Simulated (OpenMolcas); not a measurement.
# Pd⁴⁺ among point charges: CASSCF and CASPT2 levels and susceptibility, part 2 of 2

How does a field of 4 point charges split the states of Pd⁴⁺, and what χT follows?

OpenMolcas 26.06; ANO-RCC-VDZP, DKH2, active space 6 electrons in 5 orbitals (4d), orbitals: per spin and parity. Surroundings: 4 point charges of -1.5 e arranged as a tetrahedron (Td), 2.04 Å from the ion. The steps go on from the part before.

## 7. CASPT2: IPEA 0.25, imaginary shift 0.1 (closed shells correlated: 4s 4p)

a.inp reads:

```
>>> COPY JOB001 $Project.JobIph
&CASPT2
Multistate=5 1 2 3 4 5
NoMult
Frozen=14
IPEA=0.25
Imaginary=0.1
MaxIter=60
WThr=0.0 0.3 0.05
PrWF=0.5
NoMix
>>> COPY JOB002 $Project.JobIph
&CASPT2
Multistate=45 1 2 3 4 5 6 7 8 9 10 11 12 13 14 15 16 17 18 19 20 21 22
23 24 25 26 27 28 29 30 31 32 33 34 35 36 37 38 39 40 41 42 43 44 45
NoMult
Frozen=14
IPEA=0.25
Imaginary=0.1
MaxIter=60
WThr=0.0 0.3 0.05
PrWF=0.5
NoMix
>>> COPY JOB003 $Project.JobIph
&CASPT2
Multistate=50 1 2 3 4 5 6 7 8 9 10 11 12 13 14 15 16 17 18 19 20 21 22
23 24 25 26 27 28 29 30 31 32 33 34 35 36 37 38 39 40 41 42 43 44 45 46
47 48 49 50
NoMult
Frozen=14
IPEA=0.25
Imaginary=0.1
MaxIter=60
WThr=0.0 0.3 0.05
PrWF=0.5
NoMix
```

Standard output:

```text
Orbital specifications:
      -----------------------

      Symmetry species                           1
                                                 a
      Frozen orbitals                           14
      Inactive orbitals                          4
      Active orbitals                            5
      Secondary orbitals                        20
      Deleted orbitals                           0
      Number of basis functions                 43
Type of calculation                        SS-CASPT2
      Fock operator                              state-specific
      IPEA shift                                 0.25
      Real shift                                 0.00
      Imaginary shift                            0.10
      The input orbitals will be transformed to quasi-canonical
Reference energy:       -5044.3987296327
      E2 (Non-variational):      -0.2503639535
      Shift correction:          -0.0000968169
      E2 (Variational):          -0.2504607704
      Total energy:           -5044.6491904031
      Residual norm:              0.0000000633
      Reference weight:           0.95486
      Contributions to the CASPT2 correlation energy
      Active & Virtual Only:         -0.0792560228
      One Inactive Excited:          -0.1179471213
      Two Inactive Excited:          -0.0531608094
Reference energy:       -5044.3987296327
      E2 (Non-variational):      -0.2503599151
      Shift correction:          -0.0000966638
      E2 (Variational):          -0.2504565789
      Total energy:           -5044.6491862117
      Residual norm:              0.0000000608
      Reference weight:           0.95487
      Contributions to the CASPT2 correlation energy
      Active & Virtual Only:         -0.0792510269
      One Inactive Excited:          -0.1179479053
      Two Inactive Excited:          -0.0531609830
::    CASPT2 Root  1     Total energy:  -5044.64919040
::    CASPT2 Root  2     Total energy:  -5044.64918621
::    CASPT2 Root  3     Total energy:  -5044.64148263
::    CASPT2 Root  4     Total energy:  -5044.64087960
::    CASPT2 Root  5     Total energy:  -5044.64148400
Orbital specifications:
      -----------------------

      Symmetry species                           1
                                                 a
      Frozen orbitals                           14
      Inactive orbitals                          4
      Active orbitals                            5
      Secondary orbitals                        20
      Deleted orbitals                           0
      Number of basis functions                 43
Type of calculation                        SS-CASPT2
      Fock operator                              state-specific
      IPEA shift                                 0.25
      Real shift                                 0.00
      Imaginary shift                            0.10
      The input orbitals will be transformed to quasi-canonical
Reference energy:       -5044.3040830293
      E2 (Non-variational):      -0.2533844258
      Shift correction:          -0.0000965023
      E2 (Variational):          -0.2534809281
      Total energy:           -5044.5575639575
      Residual norm:              0.0000008037
      Reference weight:           0.95451
      Contributions to the CASPT2 correlation energy
      Active & Virtual Only:         -0.0761328803
      One Inactive Excited:          -0.1276404563
      Two Inactive Excited:          -0.0496110891
Reference energy:       -5044.3040830293
      E2 (Non-variational):      -0.2533837760
      Shift correction:          -0.0000965010
      E2 (Variational):          -0.2534802770
      Total energy:           -5044.5575633063
      Residual norm:              0.0000008038
      Reference weight:           0.95451
      Contributions to the CASPT2 correlation energy
      Active & Virtual Only:         -0.0761328564
      One Inactive Excited:          -0.1276408154
      Two Inactive Excited:          -0.0496101041
::    CASPT2 Root  1     Total energy:  -5044.55756396
::    CASPT2 Root  2     Total energy:  -5044.55756331
::    CASPT2 Root  3     Total energy:  -5044.55760746
::    CASPT2 Root  4     Total energy:  -5044.55602364
::    CASPT2 Root  5     Total energy:  -5044.55582173
::    CASPT2 Root  6     Total energy:  -5044.55243103
::    CASPT2 Root  7     Total energy:  -5044.55246456
::    CASPT2 Root  8     Total energy:  -5044.55243361
::    CASPT2 Root  9     Total energy:  -5044.55251083
::    CASPT2 Root 10     Total energy:  -5044.55247206
::    CASPT2 Root 11     Total energy:  -5044.55247636
::    CASPT2 Root 12     Total energy:  -5044.55102161
::    CASPT2 Root 13     Total energy:  -5044.55103179
::    CASPT2 Root 14     Total energy:  -5044.55094156
::    CASPT2 Root 15     Total energy:  -5044.54802336
::    CASPT2 Root 16     Total energy:  -5044.54486508
::    CASPT2 Root 17     Total energy:  -5044.54478914
::    CASPT2 Root 18     Total energy:  -5044.54464539
::    CASPT2 Root 19     Total energy:  -5044.53730895
::    CASPT2 Root 20     Total energy:  -5044.53764158
::    CASPT2 Root 21     Total energy:  -5044.53754117
::    CASPT2 Root 22     Total energy:  -5044.53766365
::    CASPT2 Root 23     Total energy:  -5044.53322796
::    CASPT2 Root 24     Total energy:  -5044.53316197
::    CASPT2 Root 25     Total energy:  -5044.53358341
::    CASPT2 Root 26     Total energy:  -5044.53372900
::    CASPT2 Root 27     Total energy:  -5044.53363065
::    CASPT2 Root 28     Total energy:  -5044.52767293
::    CASPT2 Root 29     Total energy:  -5044.52764640
::    CASPT2 Root 30     Total energy:  -5044.52764266
Orbital specifications:
      -----------------------

      Symmetry species                           1
                                                 a
      Frozen orbitals                           14
      Inactive orbitals                          4
      Active orbitals                            5
      Secondary orbitals                        20
      Deleted orbitals                           0
      Number of basis functions                 43
Type of calculation                        SS-CASPT2
      Fock operator                              state-specific
      IPEA shift                                 0.25
      Real shift                                 0.00
      Imaginary shift                            0.10
      The input orbitals will be transformed to quasi-canonical
Reference energy:       -5044.2564605787
      E2 (Non-variational):      -0.2548316762
      Shift correction:          -0.0000983023
      E2 (Variational):          -0.2549299785
      Total energy:           -5044.5113905572
      Residual norm:              0.0000005900
      Reference weight:           0.95402
      Contributions to the CASPT2 correlation energy
      Active & Virtual Only:         -0.0742045845
      One Inactive Excited:          -0.1337262368
      Two Inactive Excited:          -0.0469008550
Reference energy:       -5044.2564605787
      E2 (Non-variational):      -0.2551143037
      Shift correction:          -0.0000985967
      E2 (Variational):          -0.2552129004
      Total energy:           -5044.5116734791
      Residual norm:              0.0000005853
      Reference weight:           0.95392
      Contributions to the CASPT2 correlation energy
      Active & Virtual Only:         -0.0742760253
      One Inactive Excited:          -0.1338936545
      Two Inactive Excited:          -0.0469446240
::    CASPT2 Root  1     Total energy:  -5044.51139056
::    CASPT2 Root  2     Total energy:  -5044.51167348
::    CASPT2 Root  3     Total energy:  -5044.51152477
::    CASPT2 Root  4     Total energy:  -5044.51097676
::    CASPT2 Root  5     Total energy:  -5044.51097565
::    CASPT2 Root  6     Total energy:  -5044.50927371
::    CASPT2 Root  7     Total energy:  -5044.50728664
::    CASPT2 Root  8     Total energy:  -5044.50726908
::    CASPT2 Root  9     Total energy:  -5044.50728354
::    CASPT2 Root 10     Total energy:  -5044.50658667
::    CASPT2 Root 11     Total energy:  -5044.50587405
::    CASPT2 Root 12     Total energy:  -5044.50610522
::    CASPT2 Root 13     Total energy:  -5044.50598175
::    CASPT2 Root 14     Total energy:  -5044.50350798
::    CASPT2 Root 15     Total energy:  -5044.50355832
::    CASPT2 Root 16     Total energy:  -5044.50342166
::    CASPT2 Root 17     Total energy:  -5044.49835481
::    CASPT2 Root 18     Total energy:  -5044.49841340
::    CASPT2 Root 19     Total energy:  -5044.49213212
::    CASPT2 Root 20     Total energy:  -5044.49213643
::    CASPT2 Root 21     Total energy:  -5044.49156227
::    CASPT2 Root 22     Total energy:  -5044.49051281
::    CASPT2 Root 23     Total energy:  -5044.47865725
::    CASPT2 Root 24     Total energy:  -5044.48561510
::    CASPT2 Root 25     Total energy:  -5044.48570120
::    CASPT2 Root 26     Total energy:  -5044.47680437
::    CASPT2 Root 27     Total energy:  -5044.47676364
::    CASPT2 Root 28     Total energy:  -5044.47687221
::    CASPT2 Root 29     Total energy:  -5044.45154636
::    CASPT2 Root 30     Total energy:  -5044.45203758
```

This run: 7.7 s of run time, 1 thread, shared host.

SS-CASPT2: lowest energy less the reference's lowest, -0.2505 hartree; reference weights 0.945 to 0.955.

Spin-free states, with their symmetry labels:

```
state  degeneracy  E (cm-1)  free-ion L (%)
   5E           2         0         D (100)
  5T2           3      1735         D (100)
  3T1           3     20106          H (90)
   3E           2     20469          H (99)
  3T1           3     21224          H (83)
  3T2           3     21233          H (92)
  3T1           3     21550          P (53)
  3A2           1     22203         F (100)
  3T2           3     22918          F (89)
  3T1           3     24487          F (70)
  3A1           1     24555         G (100)
  3T1           3     25358          G (85)
   3E           2     25458          G (98)
  3T2           3     26674          G (96)
   1E           2     30212          I (95)
  1T2           3     30294          I (90)
  1A2           1     30708         I (100)
   3E           2     31104          D (99)
  1T2           3     31145          I (64)
  1A1           1     31297          I (72)
  1T1           3     31429          I (78)
  3T2           3     31855          D (99)
  1T2           3     31976          G (54)
   1E           2     33098          G (96)
```

With spin-orbit coupling:

| E (cm-1) | Degeneracy | Label | 2S+1 |
| --- | --- | --- | --- |
| 0 | 1 | A1 | 5 |
| 110 | 3 | T1 | 5 |
| 210 | 2 | E | 5 |
| 510 | 3 | T2 | 5 |
| 1630 | 1 | A2 | 5 |
| 2500 | 3 | T2 | 5 |
| 3190 | 3 | T1 | 5 |
| 3730 | 2 | E | 5 |
| 4270 | 3 | T2 | 5 |
| 4810 | 3 | T1 | 5 |
| 5140 | 1 | A1 | 5 |
| 19960 | 3 | T2 | 3 |
| 20140 | 2 | E | 3 |
| 20620 | 1 | A1 | 3 |
| 20680 | 3 | T1 | 3 |
| 20900 | 3 | T2 | 3 |
| 21140 | 3 | T2 | 3 |
| 21350 | 3 | T1 | 3 |
| 21440 | 2 | E | 3 |
| 21580 | 2 | E | 3 |
| 21640 | 3 | T1 | 3 |
| 21770 | 1 | A2 | 3 |
| 21860 | 3 | T2 | 3 |
| 22170 | 1 | A1 | 3 |

Powder χT (cm³ K/mol): 0.14 at 2 K, 0.34 at 5 K, 0.68 at 10 K, 1.36 at 20 K, 3.11 at 50 K, 4.35 at 100 K, 4.74 at 150 K, 4.93 at 200 K, 5.04 at 250 K, 5.11 at 300 K.

## 8. The methods side by side

A. CASSCF
B. SS-CASPT2, IPEA 0.25, imaginary shift 0.1 (closed shells correlated: 4s 4p)

```
method  ground state  first state of that spin (cm-1)  first gap with spin-orbit (cm-1)  χT at 300 K
     A            5E                         5T2 1750                             114.7         5.11
     B            5E                         5T2 1735                             112.4         5.11
```

## 9. Summary of results

This closing draws on all 2 parts.

| quantity | value |
| --- | --- |
| method | SS-CASPT2, IPEA 0.25, imaginary shift 0.1 (closed shells correlated: 4s 4p) |
| spin-free ground state | 5E, 2-fold in its orbital part |
| first state of the same spin within the active space | 5T2 at 1740 cm⁻¹ |
| lowest level | 1-fold A1 |
| next level | 112.4 cm⁻¹ |
| χT at 300 K | 5.11 cm³ K/mol |
| effective moment at 300 K | 6.39 μB |

Cost by method:

```
                                              method  time of its own steps  time with the reference
                                           A. CASSCF                   27 s                     27 s
B. SS-CASPT2, IPEA 0.25, imaginary shift 0.1, +4s 4p                  7.7 s                     34 s
```

Times are of one thread on a shared host.

**Reading.** The spin-free ground state (5E) comes to 100 % from free-ion D terms and keeps the highest spin of the shell. χT at 300 K is 5.11, against 3.01 cm³ K/mol for the spin alone, so orbital moment adds to it. An active space of the d shell alone favours high spin; real ions in strong fields can be low spin. CASPT2 does not keep the components of a term degenerate, and the means are used. An orbital doublet at a regular site is open to a Jahn-Teller distortion, which this geometry leaves out. The field of point charges can differ much from that of real complexes. Point charges carry no covalency, so the field is a model and not that of real ligands.

Time and hardware: of two timed runs behind this, the shorter needed 7.7 s of wall time and the longer 27 s, on one thread (processor not recorded).
